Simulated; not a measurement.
# HfPbO3: what a guessed cell relaxes into, part 2 of 3

Where does this trial cell of HfPbO3 go when cell and atoms are let free?

DFT PBE, scalar-relativistic, plane waves, PAW. Earlier steps stand in the parts before.

### Step 3. A loose first relaxation

The input, input.yaml:

```yaml
crystal:
  lattice:
    - [4.05461391, 0.0, 0.0]
    - [0.0, 4.05461391, 0.0]
    - [0.0, 0.0, 5.55767509]
  atoms:
    - { symbol: Hf, position: [0.5, 0.5, 0.5] }
    - { symbol: Pb, position: [0.0, 0.0, 0.5] }
    - { symbol: O, position: [0.5, 0.5, 0.8391255] }
    - { symbol: O, position: [0.5, 0.5, 0.1608745] }
    - { symbol: O, position: [0.0, 0.0, 0.0] }
basis:
  ecutwfc: 420
kpoints:
  mp_grid: { grid: [4, 4, 4] }
hamiltonian:
  xc: pbe
scf:
  occupations: { method: gaussian, width: 0.1 }
  lower_state_search: "off"
output:
  forces: true
  stress: true
  eigenvalues: true
relax:
  adjacent_minimum: "off"
  f_tol: 0.04
  max_steps: 70
  cell: { stress_tol: 0.4 }
```

Command:

```sh
> dft run input.yaml --threads 1 --pin off --max-ram 2560MiB --backend cpu --events-out ev --progress --plain --runs-dir out
```

Standard output:

```text
Warning: RAYON_NUM_THREADS=1 ignored (pool sized by the plan → 1); use --threads N
Engine: dft, aarch64-unknown-linux-gnu
Pseudopotentials: kind: paw
Pseudopotential: Hf, paw, valence charge 26, recommended cutoff 420 eV (normal), Hf.paw
Pseudopotential: Pb, paw, valence charge 14, recommended cutoff 420 eV (normal), Pb.paw
Pseudopotential: O, paw, valence charge 6, recommended cutoff 420 eV (normal), O.paw
Functional definition: PBE
  parameter kappa = 0.804
  parameter beta = 0.06672455060314922
  exchange = pbe_x(kappa = kappa, mu = beta*pi^2/3)
  correlation = pbe_c(beta = beta)
Crystal: 5 atoms, lattice volume = 91.368 Å³
Basis set: ecut = 420 eV, 1819 PW (Γ), exchange–correlation on 60×60×80 points (8 copies of the dense FFT grid, shifted against one another)
Bands: 35, of which v1, the nominal top of the filled ones, is band 29 counted from 1 (28 counted from 0)
Symmetry: 16 space group operations
Space group: P4/mmm (ITA 123), of the structure as read, at distance tolerance 4.5e-5 Å
k-points: 18 of 64
Non-local potential: Hf, projectors of the file, l = 0: 3, l = 1: 2, l = 2: 2, l = 3: 3
Non-local potential: Pb, projectors of the file, l = 0: 2, l = 1: 2, l = 2: 2, l = 3: 2
Non-local potential: O, projectors of the file, l = 0: 2, l = 1: 2, l = 2: 1
PAW form: soft (Blöchl's): semilocal exchange-correlation on the pseudo side does not see the compensation charge
PAW one-centre angular grid: Hf, 590 points (default); XC on 64 Gauss nodes
PAW one-centre angular grid: Pb, 590 points (default); XC on 64 Gauss nodes
PAW one-centre angular grid: O, 110 points (default); XC on 64 Gauss nodes
Initial density: superposition of atomic densities (neutral atoms: chi_scale 0, normalization atom), corrected by the library's trained network
Initial wavefunctions: pseudopotential atomic-orbital guess
Functional: x = pbe(κ = 0.804, μ = 0.2195149727645171), c = pbe(β = 0.06672455060314922)
SCF iter   1: F=—  HF=-29321.611120 eV  |F-HF|=—  |Δ(HF+E_count)|=         —  Δρ=4.64e-2  dr2=3.37e0  ethr=1.77e-3  ⟨swp⟩=6.1  Hψ=2453  notcnv=0
preconditioner: auto → LDOS  [metal: Δε(μ)=0.013 eV  Ē_g=12.474 eV  σ=0.100 eV  W_gap=0.07  n_scr=28 (ndim 8)  ℏωp=27.5 eV  f_vac=0.092  D(μ)=10.93/eV (n_scr^D=148)  β→1.0]
SCF iter   2: F=—  HF=-29321.473697 eV  |F-HF|=—  |Δ(HF+E_count)|=   1.37e-1  Δρ=1.19e-2  dr2=1.39e-1  ethr=1.77e-3  ⟨swp⟩=1.9  Hψ=802  notcnv=0  defer=5
SCF iter   3: F=—  HF=-29321.513078 eV  |F-HF|=—  |Δ(HF+E_count)|=   3.94e-2  Δρ=8.19e-3  dr2=1.81e-2  ethr=2.39e-4  ⟨swp⟩=2.0  Hψ=746  notcnv=0  defer=12
SCF iter   4: F=—  HF=-29321.507719 eV  |F-HF|=—  |Δ(HF+E_count)|=   5.36e-3  Δρ=2.20e-3  dr2=4.04e-3  ethr=3.12e-5  ⟨swp⟩=2.1  Hψ=946  notcnv=0  defer=9
SCF iter   5: F=—  HF=-29321.509381 eV  |F-HF|=—  |Δ(HF+E_count)|=   1.66e-3  Δρ=1.59e-3  dr2=2.92e-3  ethr=6.97e-6  ⟨swp⟩=2.1  Hψ=1055  notcnv=0  defer=6
SCF iter   6: F=—  HF=-29321.508610 eV  |F-HF|=—  |Δ(HF+E_count)|=   7.71e-4  Δρ=6.72e-4  dr2=2.57e-4  ethr=5.04e-6  ⟨swp⟩=2.1  Hψ=890  notcnv=0  defer=6
SCF iter   7: F=—  HF=-29321.508768 eV  |F-HF|=—  |Δ(HF+E_count)|=   1.58e-4  Δρ=6.45e-4  dr2=1.17e-4  ethr=4.44e-7  ⟨swp⟩=2.0  Hψ=960  notcnv=0  defer=5
SCF iter   8: F=—  HF=-29321.508743 eV  |F-HF|=—  |Δ(HF+E_count)|=   2.49e-5  Δρ=2.17e-4  dr2=1.31e-5  ethr=2.01e-7  ⟨swp⟩=1.1  Hψ=627  notcnv=0  defer=3
SCF iter   9: F=—  HF=-29321.508632 eV  |F-HF|=—  |Δ(HF+E_count)|=   1.12e-4  Δρ=1.59e-5  dr2=2.17e-7  ethr=2.26e-8  ⟨swp⟩=2.1  Hψ=1093  notcnv=0  defer=3
SCF iter  10: F=-29321.508632 eV  HF=-29321.508632 eV  |F-HF|=1.31e-8  |Δ(HF+E_count)|=   5.83e-8  Δρ=6.40e-6  dr2=2.36e-8  ethr=1.72e-10  ⟨swp⟩=7.6  Hψ=2419  notcnv=0
SCF 1 converged in 10 iterations: F = -29321.508632 eV  dr2 = 2.36e-8
relax step   1: F+E_penalty+E_count = -29321.50863161 eV  Δ(F+E_penalty+E_count) = +0.000e0 eV  max|allowed force component| = 9.705e-1 eV/Å  Δτ_max = 0.0000 Å  P = +2.502 GPa  Ω = 91.368 Å³  (10 SCF iters, dr2 threshold 1.00e-7 eV, accepted)
Crystal: 5 atoms, lattice volume = 97.598 Å³
Basis set: ecut = 420 eV, 1891 PW (Γ), exchange–correlation on 60×60×80 points (8 copies of the dense FFT grid, shifted against one another)
Initial density: handed on by an earlier stage of this run
Initial wavefunctions: those handed on with the density
SCF iter   1: F=—  HF=-29323.101407 eV  |F-HF|=—  |Δ(HF+E_count)|=         —  Δρ=6.73e-2  dr2=8.79e0  ethr=3.10e-3  ⟨swp⟩=8.4  Hψ=2932  notcnv=0
preconditioner: auto → LDOS  [insulator: Δε(μ)=0.129 eV  Ē_g=12.690 eV  σ=0.100 eV  W_gap=0.63  n_scr=28 (ndim 8)  ℏωp=26.6 eV  f_vac=0.112  D(μ)=2.45/eV (n_scr^D=18)  ε∞_Penn≈5.4  β→1.0]
SCF iter   2: F=—  HF=-29322.748886 eV  |F-HF|=—  |Δ(HF+E_count)|=   3.53e-1  Δρ=6.62e-2  dr2=5.79e0  ethr=3.10e-3  ⟨swp⟩=2.9  Hψ=1261  notcnv=0  defer=26
SCF iter   3: F=—  HF=-29322.373127 eV  |F-HF|=—  |Δ(HF+E_count)|=   3.76e-1  Δρ=1.05e-2  dr2=9.27e-2  ethr=3.10e-3  ⟨swp⟩=2.6  Hψ=898  notcnv=0  defer=14
SCF iter   4: F=—  HF=-29322.367144 eV  |F-HF|=—  |Δ(HF+E_count)|=   5.98e-3  Δρ=6.55e-3  dr2=1.36e-2  ethr=1.60e-4  ⟨swp⟩=2.0  Hψ=1133  notcnv=0  defer=14
SCF iter   5: F=—  HF=-29322.364178 eV  |F-HF|=—  |Δ(HF+E_count)|=   2.97e-3  Δρ=2.26e-3  dr2=5.34e-3  ethr=2.35e-5  ⟨swp⟩=2.0  Hψ=1149  notcnv=0  defer=14
SCF iter   6: F=—  HF=-29322.363508 eV  |F-HF|=—  |Δ(HF+E_count)|=   6.71e-4  Δρ=7.66e-4  dr2=6.48e-4  ethr=9.21e-6  ⟨swp⟩=2.1  Hψ=918  notcnv=0  defer=14
SCF iter   7: F=—  HF=-29322.363549 eV  |F-HF|=—  |Δ(HF+E_count)|=   4.14e-5  Δρ=3.83e-4  dr2=1.96e-4  ethr=1.12e-6  ⟨swp⟩=1.7  Hψ=741  notcnv=0  defer=14
SCF iter   8: F=—  HF=-29322.363461 eV  |F-HF|=—  |Δ(HF+E_count)|=   8.77e-5  Δρ=2.04e-4  dr2=9.39e-5  ethr=3.37e-7  ⟨swp⟩=1.9  Hψ=898  notcnv=0  defer=14
SCF iter   9: F=—  HF=-29322.363457 eV  |F-HF|=—  |Δ(HF+E_count)|=   4.64e-6  Δρ=6.05e-5  dr2=8.38e-6  ethr=1.62e-7  ⟨swp⟩=1.2  Hψ=646  notcnv=0  defer=14
SCF iter  10: F=—  HF=-29322.363456 eV  |F-HF|=—  |Δ(HF+E_count)|=   6.47e-7  Δρ=1.83e-5  dr2=8.08e-7  ethr=1.45e-8  ⟨swp⟩=1.8  Hψ=679  notcnv=0  defer=14
SCF iter  11: F=-29322.363456 eV  HF=-29322.363456 eV  |F-HF|=3.85e-8  |Δ(HF+E_count)|=   1.07e-7  Δρ=3.90e-6  dr2=1.74e-8  ethr=8.62e-10  ⟨swp⟩=9.8  Hψ=3159  notcnv=0
SCF 2 converged in 11 iterations: F = -29322.363456 eV  dr2 = 1.74e-8
relax step   2: F+E_penalty+E_count = -29322.36345596 eV  Δ(F+E_penalty+E_count) = -8.548e-1 eV  max|allowed force component| = 1.173e0 eV/Å  Δτ_max = 0.0244 Å  P = +0.094 GPa  Ω = 97.598 Å³  energy of the carried Pulay correction = -1.585e-2 eV  (11 SCF iters, dr2 threshold 5.00e-7 eV, accepted)
Crystal: 5 atoms, lattice volume = 98.796 Å³
Basis set: ecut = 420 eV, 1969 PW (Γ), exchange–correlation on 60×60×80 points (8 copies of the dense FFT grid, shifted against one another)
SCF iter   1: F=—  HF=-29323.880608 eV  |F-HF|=—  |Δ(HF+E_count)|=         —  Δρ=5.75e-2  dr2=4.79e0  ethr=3.10e-3  ⟨swp⟩=8.8  Hψ=3056  notcnv=0
preconditioner: auto → LDOS  [insulator: Δε(μ)=0.135 eV  Ē_g=13.197 eV  σ=0.100 eV  W_gap=0.65  n_scr=28 (ndim 8)  ℏωp=26.4 eV  f_vac=0.114  D(μ)=1.99/eV (n_scr^D=14)  ε∞_Penn≈5.0  β→1.0]
SCF iter   2: F=—  HF=-29323.880731 eV  |F-HF|=—  |Δ(HF+E_count)|=   1.22e-4  Δρ=9.31e-2  dr2=1.33e1  ethr=3.10e-3  ⟨swp⟩=2.7  Hψ=1329  notcnv=0  defer=20  recentre
SCF iter   3: F=—  HF=-29323.488392 eV  |F-HF|=—  |Δ(HF+E_count)|=   3.92e-1  Δρ=3.47e-2  dr2=2.02e0  ethr=3.10e-3  ⟨swp⟩=2.3  Hψ=1213  notcnv=0  defer=12
SCF iter   4: F=—  HF=-29323.311229 eV  |F-HF|=—  |Δ(HF+E_count)|=   1.77e-1  Δρ=7.86e-3  dr2=6.71e-2  ethr=3.10e-3  ⟨swp⟩=1.6  Hψ=877  notcnv=0  defer=15
SCF iter   5: F=—  HF=-29323.298004 eV  |F-HF|=—  |Δ(HF+E_count)|=   1.32e-2  Δρ=4.14e-3  dr2=2.93e-2  ethr=1.16e-4  ⟨swp⟩=2.0  Hψ=1128  notcnv=0  defer=18
SCF iter   6: F=—  HF=-29323.294910 eV  |F-HF|=—  |Δ(HF+E_count)|=   3.09e-3  Δρ=3.15e-3  dr2=6.56e-3  ethr=5.06e-5  ⟨swp⟩=2.2  Hψ=952  notcnv=0  defer=18
SCF iter   7: F=—  HF=-29323.293337 eV  |F-HF|=—  |Δ(HF+E_count)|=   1.57e-3  Δρ=1.28e-3  dr2=2.55e-3  ethr=1.13e-5  ⟨swp⟩=2.0  Hψ=1129  notcnv=0  defer=17
SCF iter   8: F=—  HF=-29323.293027 eV  |F-HF|=—  |Δ(HF+E_count)|=   3.10e-4  Δρ=5.94e-4  dr2=3.70e-4  ethr=4.40e-6  ⟨swp⟩=2.1  Hψ=926  notcnv=0  defer=16
SCF iter   9: F=—  HF=-29323.293074 eV  |F-HF|=—  |Δ(HF+E_count)|=   4.75e-5  Δρ=3.94e-4  dr2=2.02e-4  ethr=6.38e-7  ⟨swp⟩=2.1  Hψ=1030  notcnv=0  defer=16
SCF iter  10: F=—  HF=-29323.293063 eV  |F-HF|=—  |Δ(HF+E_count)|=   1.06e-5  Δρ=1.47e-4  dr2=2.30e-5  ethr=3.49e-7  ⟨swp⟩=1.8  Hψ=933  notcnv=0  defer=16
SCF iter  11: F=—  HF=-29323.293063 eV  |F-HF|=—  |Δ(HF+E_count)|=   8.17e-7  Δρ=4.42e-5  dr2=2.41e-6  ethr=3.96e-8  ⟨swp⟩=2.1  Hψ=920  notcnv=0  defer=16
SCF iter  12: F=-29323.293062 eV  HF=-29323.293062 eV  |F-HF|=6.13e-8  |Δ(HF+E_count)|=   1.97e-7  Δρ=1.01e-5  dr2=8.81e-8  ethr=8.62e-10  ⟨swp⟩=10.3  Hψ=3962  notcnv=0
SCF 3 converged in 12 iterations: F = -29323.293062 eV  dr2 = 8.81e-8
relax step   3: F+E_penalty+E_count = -29323.29306232 eV  Δ(F+E_penalty+E_count) = -9.296e-1 eV  max|allowed force component| = 6.242e0 eV/Å  Δτ_max = 0.0657 Å  P = -1.293 GPa  Ω = 98.796 Å³  energy of the carried Pulay correction = -1.878e-2 eV  (12 SCF iters, dr2 threshold 5.00e-7 eV, accepted)
[... from here on, the SCF cycles and remarks between the steps are left out ...]
relax step   4: F+E_penalty+E_count = -29323.55966186 eV  Δ(F+E_penalty+E_count) = -2.666e-1 eV  max|allowed force component| = 4.713e0 eV/Å  Δτ_max = 0.1214 Å  P = +7.777 GPa  Ω = 96.433 Å³  energy of the carried Pulay correction = -1.297e-2 eV  (9 SCF iters, dr2 threshold 5.00e-7 eV, accepted)
relax step   5: F+E_penalty+E_count = -29323.89908067 eV  Δ(F+E_penalty+E_count) = -3.394e-1 eV  max|allowed force component| = 1.796e0 eV/Å  Δτ_max = 0.0477 Å  P = -2.426 GPa  Ω = 98.655 Å³  energy of the carried Pulay correction = -1.844e-2 eV  (9 SCF iters, dr2 threshold 5.00e-7 eV, accepted)
relax step   6: F+E_penalty+E_count = -29323.95971050 eV  Δ(F+E_penalty+E_count) = -6.063e-2 eV  max|allowed force component| = 4.448e-1 eV/Å  Δτ_max = 0.0152 Å  P = -0.790 GPa  Ω = 97.855 Å³  energy of the carried Pulay correction = -1.648e-2 eV  (8 SCF iters, dr2 threshold 5.00e-7 eV, accepted)
relax step   7: F+E_penalty+E_count = -29323.96498246 eV  Δ(F+E_penalty+E_count) = -5.272e-3 eV  max|allowed force component| = 1.210e-2 eV/Å  Δτ_max = 0.0041 Å  P = -0.012 GPa  Ω = 97.369 Å³  energy of the carried Pulay correction = -1.529e-2 eV  (7 SCF iters, dr2 threshold 5.00e-7 eV, accepted)
relax step   8: F+E_penalty+E_count = -29324.06076142 eV  Δ(F+E_penalty+E_count) = -9.578e-2 eV  max|allowed force component| = 1.649e-2 eV/Å  Δτ_max = 0.0000 Å  P = +1.232 GPa  Ω = 97.369 Å³  stress off target by 1.88e0 GPa  SCF on the basis re-selected at this cell (its energy is not comparable with the rows above)  (8 SCF iters)
relax step   9: F+E_penalty+E_count = -29324.07231297 eV  Δ(F+E_penalty+E_count) = -1.155e-2 eV  max|allowed force component| = 2.933e-2 eV/Å  Δτ_max = 0.0010 Å  P = +0.449 GPa  Ω = 100.042 Å³  energy of the carried Pulay correction = -8.652e-3 eV  (8 SCF iters, dr2 threshold 5.00e-7 eV, accepted)
relax step  10: F+E_penalty+E_count = -29324.07019350 eV  Δ(F+E_penalty+E_count) = +2.119e-3 eV  max|allowed force component| = 6.451e-3 eV/Å  Δτ_max = 0.0001 Å  P = +0.040 GPa  Ω = 101.177 Å³  energy of the carried Pulay correction = -1.276e-2 eV  (8 SCF iters, dr2 threshold 5.00e-7 eV, accepted)
iter 1 solved again at ethr=2.00e-7 eV; its pass at ethr=3.10e-3 eV (dr2=1.16e-4 eV) is discarded
SCF iter   1: F=—  HF=-29324.083504 eV  |F-HF|=—  |Δ(HF+E_count)|=         —  Δρ=3.56e-4  dr2=2.37e-5  ethr=2.00e-7  ⟨swp⟩=2.9  Hψ=4193  notcnv=0
preconditioner: auto → LDOS  [metal: Δε(μ)=0.034 eV  Ē_g=13.529 eV  σ=0.100 eV  W_gap=0.19  n_scr=26 (ndim 8)  ℏωp=26.1 eV  f_vac=0.120  D(μ)=5.66/eV (n_scr^D=56)  β→1.0]
SCF iter   2: F=—  HF=-29324.083623 eV  |F-HF|=—  |Δ(HF+E_count)|=   1.19e-4  Δρ=1.53e-4  dr2=2.31e-5  ethr=4.09e-8  ⟨swp⟩=2.0  Hψ=1152  notcnv=0
SCF iter   3: F=—  HF=-29324.083607 eV  |F-HF|=—  |Δ(HF+E_count)|=   1.63e-5  Δρ=3.40e-5  dr2=9.00e-7  ethr=3.99e-8  ⟨swp⟩=2.0  Hψ=927  notcnv=0
SCF iter   4: F=—  HF=-29324.083614 eV  |F-HF|=—  |Δ(HF+E_count)|=   6.36e-6  Δρ=2.46e-5  dr2=8.88e-7  ethr=1.55e-9  ⟨swp⟩=2.1  Hψ=1131  notcnv=0
SCF iter   5: F=—  HF=-29324.083614 eV  |F-HF|=—  |Δ(HF+E_count)|=   3.10e-9  Δρ=1.19e-5  dr2=2.35e-7  ethr=1.53e-9  ⟨swp⟩=2.0  Hψ=756  notcnv=0
SCF iter   6: F=—  HF=-29324.083614 eV  |F-HF|=—  |Δ(HF+E_count)|=   1.53e-9  Δρ=2.44e-6  dr2=8.54e-9  ethr=4.06e-10  ⟨swp⟩=1.1  Hψ=632  notcnv=0
SCF iter   7: F=-29324.083614 eV  HF=-29324.083614 eV  |F-HF|=3.64e-12  |Δ(HF+E_count)|=  7.09e-10  Δρ=4.60e-7  dr2=2.39e-10  ethr=5.52e-12  ⟨swp⟩=4.4  Hψ=2261  notcnv=0
SCF 11 converged in 7 iterations: F = -29324.083614 eV  dr2 = 2.39e-10
relax step  11: F+E_penalty+E_count = -29324.08361354 eV  Δ(F+E_penalty+E_count) = -1.342e-2 eV  max|allowed force component| = 4.834e-3 eV/Å  Δτ_max = 0.0000 Å  P = +0.085 GPa  Ω = 101.177 Å³  stress off target by 1.56e-1 GPa  SCF on the basis re-selected at this cell (its energy is not comparable with the rows above)  (7 SCF iters)
basis re-selected at this cell: Δ(F+E_penalty+E_count) = -1.342e-2 eV, ΔP = +0.045 GPa vs the last step (what re-selecting the basis moved, of the pressure what is left beyond the Pulay correction that the steps carried, after the strain that the cell walked since its last selection, with what the two solves' SCF thresholds leave and, on support functions, any second-order correction that the steps lacked; it is no measure of the basis error at this ecutwfc). This SCF's stress stands 1.56e-1 GPa from its target on what of the cell is left free (relax.cell.stress_tol is 4.00e-1 GPa) and its largest allowed force component is 4.83e-3 eV/Å (relax.f_tol is 4.00e-2 eV/Å): within both
SCF converged after 7 iterations
Free energy (F): -29324.083614 eV
Harris-Foulkes:  -29324.083614 eV  (|F-HF|=3.64e-12)
Internal energy: -29324.055315 eV  (E = F + TS)
E sigma→0 (E₀):  -29324.069464 eV
Entropy (-TS):   -0.028299 eV (-5.660 meV/atom)
Fermi energy:    7.328607 eV
--- Per-component energies (eV) ---
  E_band       = -417.779963
  E_kinetic    = 1227.115471
  E_local      = -9878.179349  (includes V_loc(G=0)·N_el)
  E_nonlocal   = -747.451048
  E_hartree    = 4336.105103
  E_xc         = -734.373502
  E_vxc        = -670.866751  (∫ρ·V_xc dr)
  E_paw        = -17808.523173  (= ΣΔE_a)
  E_vpaw       = 979.384338  (= ΣTr[D̂ρ^β])
  E_aug_tail   = 0.007233  (compensation charges beyond the density's cutoff)
  E_ewald      = -5718.756050
  E_smearing   = -0.028299  (= −TS)
  E_closure    = -0.000000  (closes the sum)
  Σ components = -29324.083614   (vs F -29324.083614, Δ=0.00e0)
--- Forces (eV/Å), atoms counted from 1 ---
  atom   1  Hf     0.00000000     0.00000000     0.00000000
  atom   2  Pb     0.00000000     0.00000000     0.00000000
  atom   3  O      0.00000000     0.00000000     0.00483404
  atom   4  O      0.00000000     0.00000000    -0.00483404
  atom   5  O      0.00000000     0.00000000     0.00000000
  max |Σ_I F_I| component: 1.32e-29 eV/Å
--- Stress (GPa, compression-positive) ---
        0.156020       0.000000       0.000000
        0.000000       0.156020       0.000000
        0.000000       0.000000      -0.058020
  P = ⅓ Tr σ = 0.0847 GPa (0.847 kbar)
--- Band table (eV; the first three rows and the last of 18) ---
  k-point 0: bands = ["-55.3504", "-24.5189", "-24.0346", "-24.0346", "-17.7615", "-9.2509", "-9.0464", "-8.9923", "-8.8239", "-8.8239", "-7.6987", "-7.6459", "-5.3174", "-5.3174", "-5.2164", "-5.1986", "-5.1948", "-5.1948", "-4.8326", "-3.3116", "-0.4970", "0.8758", "0.8758", "4.6533", "4.6533", "4.6874", "6.5870", "6.5870", "7.6191", "8.9572", "9.4654", "9.4654", "9.7692", "12.1217", "12.3678"]
  k-point 1: bands = ["-55.3504", "-24.5574", "-24.0343", "-24.0343", "-17.5289", "-9.0869", "-9.0463", "-8.9922", "-8.8257", "-8.8257", "-8.6351", "-7.8673", "-5.3173", "-5.3173", "-5.2545", "-5.2164", "-5.1986", "-5.1895", "-5.1895", "-1.4921", "-0.8631", "0.6317", "0.6317", "5.2819", "5.2819", "5.6613", "6.7375", "6.7375", "7.6526", "8.9678", "9.2959", "9.2959", "9.8768", "10.9462", "11.5811"]
  k-point 2: bands = ["-55.3503", "-24.5949", "-24.0340", "-24.0340", "-17.2762", "-9.4489", "-9.0462", "-8.9921", "-8.8495", "-8.8275", "-8.8275", "-8.1125", "-5.3576", "-5.3173", "-5.3173", "-5.2164", "-5.1986", "-5.1842", "-5.1842", "-1.1956", "-0.0066", "0.4279", "0.4279", "5.9741", "5.9741", "6.8646", "6.8987", "6.8987", "7.6869", "8.9785", "9.2002", "9.2002", "9.6031", "10.0641", "10.6431"]
  k-point 17: bands = ["-55.3502", "-24.5936", "-24.0415", "-24.0415", "-17.2722", "-9.4458", "-9.0467", "-8.9446", "-8.8348", "-8.8348", "-8.8306", "-8.0989", "-5.3571", "-5.3170", "-5.3170", "-5.2154", "-5.1990", "-5.1849", "-5.1849", "-0.5035", "0.0147", "0.3146", "0.3146", "5.3133", "5.3133", "6.7665", "6.7665", "7.2193", "7.5041", "7.5041", "8.5112", "9.6938", "10.2980", "10.2980", "10.7194"]
--- Relaxed structure (9 steps of the walk, 9 accepted, 2 SCFs on fresh bases) ---
  F+E_penalty+E_count = -29324.08361354 eV   max|allowed force component| = 4.834e-3 eV/Å   (the final SCF, on the basis selected at the relaxed cell)
  cell:  # Å, volume = 101.1774 Å³
    - [4.486406603634253, -1.3653473933266703e-33, 0.0]
    - [-1.3653473933266703e-33, 4.486406603634253, 0.0]
    - [0.0, 0.0, 5.026739304134516]
  atoms:
    - { symbol: Hf, position: [0.5, 0.5, 0.5] }
    - { symbol: Pb, position: [-1.1236186839784513e-33, 2.1353532798688864e-34, 0.5] }
    - { symbol: O, position: [0.5, 0.5, 0.8718698422463825] }
    - { symbol: O, position: [0.5, 0.5, 0.12813015775361733] }
    - { symbol: O, position: [2.278965691444549e-34, 2.093883804433278e-35, 0.0] }
```

Wall time 55 s (1 thread of Arm Neoverse V2, shared host); peak memory 0.4 GiB.

Step by step:

```csv
step,energy from step 1 (eV/cell),largest force component (eV/Å),pressure (GPa),volume (Å³)
1,0.0000,0.9705,2.50,91.37
2,-0.8548,1.1728,0.09,97.60
3,-1.7844,6.2417,-1.29,98.80
4,-2.0510,4.7135,7.78,96.43
5,-2.3904,1.7956,-2.43,98.66
6,-2.4511,0.4448,-0.79,97.85
7,-2.4564,0.0121,-0.01,97.37
8,-2.5521,0.0165,1.23,97.37
9,-2.5637,0.0293,0.45,100.04
10,-2.5616,0.0065,0.04,101.18
11,-2.5750,0.0048,0.08,101.18
```

Step 1 is the start. Steps 8, 11 each repeat the geometry before them on a plane-wave basis chosen anew, so the energy can jump there without any move. The walk judges its steps with a correction for the finite basis (Pulay term) that this column leaves out, so accepted steps can climb here and lower ones be refused.

|  | before | after | change |
| --- | --- | --- | --- |
| a (Å) | 4.055 | 4.486 | +10.6 % |
| b (Å) | 4.055 | 4.486 | +10.6 % |
| c (Å) | 5.558 | 5.027 | -9.6 % |
| volume (Å³/atom) | 18.27 | 20.24 | +10.7 % |
| shortest distance (Å) | 1.788 | 1.288 | -28.0 % |
| space group (0.01 Å) | P4/mmm | P4/mmm | same |

The run keeps the 16 symmetry operations of the start, so it could not have lowered the symmetry.

(Continued in part 3 of 3.)
